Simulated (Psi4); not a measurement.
# TiF4 (SMILES [F][Ti]([F])([F])[F]) at B3LYP/6-31G(d) (Cartesian functions)

Aim: the vertical ionisation energy of TiF4 at B3LYP/6-31G* (Cartesian functions), from 2 runs. 

The results are computed with Psi4 1.11.

4 further runs of the same task are left out: 4 that didn't finish.

### Step 1. The molecule

The species is TiF4 (5 atoms), meant as a singlet with charge 0. SMILES: `[F][Ti]([F])([F])[F]`. Geometry: relaxed at PBE0-D4/def2-TZVP.

Bond lengths: F1–Ti2 1.740 Å, Ti2–F3 1.740 Å, Ti2–F4 1.740 Å, Ti2–F5 1.740 Å. Angles: F1–Ti2–F3 109.5°, F1–Ti2–F4 109.5°, F1–Ti2–F5 109.5°, F3–Ti2–F4 109.5°, F3–Ti2–F5 109.5°, F4–Ti2–F5 109.5°.

### Step 2. Energy and gradient at B3LYP/6-31G(d) (Cartesian functions)

The input, f4ti.json:

```json
{
 "schema_name": "qcschema_input",
 "schema_version": 1,
 "molecule": {
  "schema_name": "qcschema_molecule",
  "schema_version": 2,
  "symbols": ["F", "Ti", "F", "F", "F"],
  "geometry": [0.33079656, -1.42993686, 2.94137761, -1.89e-05, 7.559e-05, 3.779e-05, -2.36240332, 2.28097502, 0.15027102, -0.80816027, -2.26908864, -2.23683102, 2.83976704, 1.41801269, -0.85485541],
  "molecular_charge": 0,
  "molecular_multiplicity": 1,
  "fix_symmetry": "c1",
  "fix_com": true,
  "fix_orientation": true
 },
 "driver": "gradient",
 "model": {
  "method": "b3lyp",
  "basis": "6-31G*"
 },
 "keywords": {
  "puream": false,
  "e_convergence": 1e-09,
  "d_convergence": 1e-08,
  "scf_type": "pk",
  "dft_radial_points": 99,
  "dft_spherical_points": 590,
  "scf_properties": ["MULLIKEN_CHARGES", "DIPOLE", "QUADRUPOLE"]
 }
}
```

Run with:

```console
$ psi4 --qcschema f4ti.json -n 1 --memory 2200MB
```

stdout:

```text
[...]
  Running in c1 symmetry.
[...]
  Nuclear repulsion =  331.469148622665500
[...]
  Multiplicity = 1
[...]
  Nalpha       = 29
  Nbeta        = 29
[...]
    Number of basis functions: 99
[...]
   @RKS iter   1: -1248.70835587597503   -1.09774e+00   1.07114e-02 ADIIS/DIIS
[...]
   @RKS iter  11: -1249.08915338523570   -6.82121e-13   2.58407e-09 DIIS
[...]
  @RKS Final Energy: -1249.08915338523570
   => Energetics <=
    Nuclear Repulsion Energy =            331.4691486226655002
    One-Electron Energy =               -2381.7008014805542189
    Two-Electron Energy =                 868.9239449880092252
    DFT Exchange-Correlation Energy =     -67.7814455153564239
    Empirical Dispersion Energy =           0.0000000000000000
    VV10 Nonlocal Energy =                  0.0000000000000000
    Total Energy =                      -1249.0891533852357043
[...]
 Multipole Moments:
 ------------------------------------------------------------------------------------
     Multipole            Electronic (a.u.)      Nuclear  (a.u.)        Total (a.u.)
 ------------------------------------------------------------------------------------
 L = 1.  Multiply by 2.5417464519 to convert [e a0] to [Debye]
 Dipole X            :          0.0003911           -0.0004157           -0.0000246
 Dipole Y            :         -0.0012186            0.0013229            0.0001043
 Dipole Z            :         -0.0004328            0.0004912            0.0000584
 Magnitude           :                                                    0.0001220
 L = 2.  Multiply by 1.3450342976 to convert [e a0^2] to [Debye ang]
 Quadrupole XX       :       -157.0646842          129.6699811          -27.3947031
 Quadrupole XY       :          0.0092715           -0.0088935            0.0003780
[...]
  Mulliken Charges: (a.u.)
   Center  Symbol    Alpha    Beta     Spin     Total
       1     F     4.69601  4.69601  0.00000 -0.39202
       2    TI    10.21596 10.21596  0.00000  1.56808
       3     F     4.69601  4.69601  0.00000 -0.39202
       4     F     4.69601  4.69601  0.00000 -0.39201
       5     F     4.69601  4.69601  0.00000 -0.39202
   Total alpha = 29.00000, Total beta = 29.00000, Total charge = -0.00000
[...]
  -Total Gradient:
     Atom            X                  Y                   Z
    ------   -----------------  -----------------  -----------------
       1       -0.000155219281     0.000901331744    -0.001758834782
       2        0.000002633025     0.000006663362     0.000001920063
       3        0.001480536493    -0.001506799072    -0.000124572130
       4        0.000546085171     0.001479898993     0.001494592826
       5       -0.001793511459    -0.000835575479     0.000604912837
[...]
```

The result, in JSON:

```text
{
 "driver": "gradient",
 "model": {
  "method": "b3lyp",
  "basis": "6-31G*"
 },
 "success": true,
 "return_result": [-0.00015521928125853367, 0.000901331743620816, -0.0017588347815757494, 2.633024875026892e-06, 6.66336198771271e-06, 1.9200629656560404e-06, 0.0014805364930183806, -0.0015067990715505603, -0.0001245721298376752, 0.000546085170590762, 0.0014798989929903084, 0.0014945928260360897, -0.0017935114585046347, -0.0008355754792381404, 0.0006049128367445061],
 "properties": {
  "calcinfo_nbasis": 99,
  "calcinfo_nmo": 99,
  "calcinfo_nalpha": 29,
  "calcinfo_nbeta": 29,
  "calcinfo_natom": 5,
  "nuclear_repulsion_energy": 331.4691486226655,
  "return_energy": -1249.0891533852357,
  "return_gradient": [-0.00015521928125853367, 0.000901331743620816, -0.0017588347815757494, 2.633024875026892e-06, 6.66336198771271e-06, 1.9200629656560404e-06, 0.0014805364930183806, -0.0015067990715505603, -0.0001245721298376752, 0.000546085170590762, 0.0014798989929903084, 0.0014945928260360897, -0.0017935114585046347, -0.0008355754792381404, 0.0006049128367445061],
  "scf_one_electron_energy": -2381.700801480554,
  "scf_two_electron_energy": 868.9239449880092,
  "scf_xc_energy": -67.78144551535642,
  "scf_dipole_moment": [-2.4565194779536947e-05, 0.00010431959747420061, 5.838715275771275e-05],
  "scf_total_energy": -1249.0891533852357,
  "scf_total_gradient": [-0.00015521928125853367, 0.000901331743620816, -0.0017588347815757494, 2.633024875026892e-06, 6.66336198771271e-06, 1.9200629656560404e-06, 0.0014805364930183806, -0.0015067990715505603, -0.0001245721298376752, 0.000546085170590762, 0.0014798989929903084, 0.0014945928260360897, -0.0017935114585046347, -0.0008355754792381404, 0.0006049128367445061],
  "scf_iterations": 11
 }
}
```

Wall time 30 s (1 thread of AMD EPYC 7B13 (Zen 3), shared host); peak memory 1.1 GiB.

### Step 3. The doublet cation, same level

The input, input.dat:

```
memory 2.2 GB

molecule {
  1 2
  F      0.175050    -0.756690     1.556510
  Ti    -0.000010     0.000040     0.000020
  F     -1.250130     1.207040     0.079520
  F     -0.427660    -1.200750    -1.183680
  F      1.502740     0.750380    -0.452370
  units angstrom
  symmetry c1
}

set {
  reference uks
  puream false
  e_convergence 1e-09
  d_convergence 1e-08
  scf_type pk
  dft_radial_points 99
  dft_spherical_points 590
  maxiter 100
}

energy_value = gradient("b3lyp/6-31G*")
print_variables()
```

Run with:

```console
$ psi4 -n 1 input.dat output.dat
```

output.dat (excerpt; [...] marks lines left out):

```text
[...]
  Running in c1 symmetry.
[...]
  Nuclear repulsion =  331.469148447918371
[...]
  Multiplicity = 2
[...]
  Nalpha       = 29
  Nbeta        = 28
[...]
    Number of basis functions: 99
[...]
   @UKS iter   1: -1248.31558194653735   -7.04964e-01   8.09360e-03 ADIIS/DIIS
[...]
   @UKS iter  34: -1248.56099768075865    4.54747e-13   8.90367e-09 DIIS
[...]
   @S^2 Observed:                7.670380933E-01
[...]
  @UKS Final Energy: -1248.56099768075865
   => Energetics <=
    Nuclear Repulsion Energy =            331.4691484479183714
    One-Electron Energy =               -2364.8510071091041027
    Two-Electron Energy =                 852.1985283162103997
    DFT Exchange-Correlation Energy =     -67.3776673357833715
    Empirical Dispersion Energy =           0.0000000000000000
    VV10 Nonlocal Energy =                  0.0000000000000000
    Total Energy =                      -1248.5609976807586463
[...]
 Multipole Moments:
 ------------------------------------------------------------------------------------
     Multipole            Electronic (a.u.)      Nuclear  (a.u.)        Total (a.u.)
 ------------------------------------------------------------------------------------
 L = 1.  Multiply by 2.5417464519 to convert [e a0] to [Debye]
 Dipole X            :         -0.0000121            0.0000083           -0.0000039
 Dipole Y            :          0.0001005           -0.0000372            0.0000632
 Dipole Z            :          0.0000438           -0.0000207            0.0000231
 Magnitude           :                                                    0.0000674
[...]
  -Total Gradient:
     Atom            X                  Y                   Z
    ------   -----------------  -----------------  -----------------
       1        0.000545965921     0.006825234515    -0.012590861140
       2        0.000007595942    -0.000003594605    -0.000005829473
       3        0.009207175540    -0.010954757255    -0.002113986251
       4        0.001824310338     0.010901613698     0.009412829571
       5       -0.011501010087    -0.006720741332     0.005518885597
[...]
```

Run time: 61 s. Hardware: 1 thread of AMD EPYC 7B13 (Zen 3), shared host; peak memory 1.1 GiB.

### Step 4. Summary of results

At B3LYP/6-31G* (Cartesian functions):

| quantity | value |
| --- | --- |
| singlet TiF4: total energy | -1249.08915 Eh |
| singlet TiF4: dipole moment | 0.00 D |
| singlet TiF4: HOMO energy | -11.54 eV |
| singlet TiF4: LUMO energy | -2.76 eV |
| singlet TiF4: HOMO–LUMO gap | 8.79 eV |
| singlet TiF4: largest force on an atom | 0.112 eV/Å |
| doublet cation: total energy | -1248.56100 Eh |
| doublet cation: HOMO energy (highest over α and β) | -18.61 eV |
| doublet cation: LUMO energy (lowest over α and β) | -17.21 eV |
| doublet cation: ⟨S²⟩ | 0.767 |
| doublet cation: largest force on an atom | 0.747 eV/Å |
| vertical ionisation energy (to the doublet cation) | 14.372 eV |

What this shows: Removing an electron at fixed nuclei costs 14.37 eV (1387 kJ/mol). The negative HOMO energy of the first species, 11.54 eV, lies 2.83 eV below that difference.
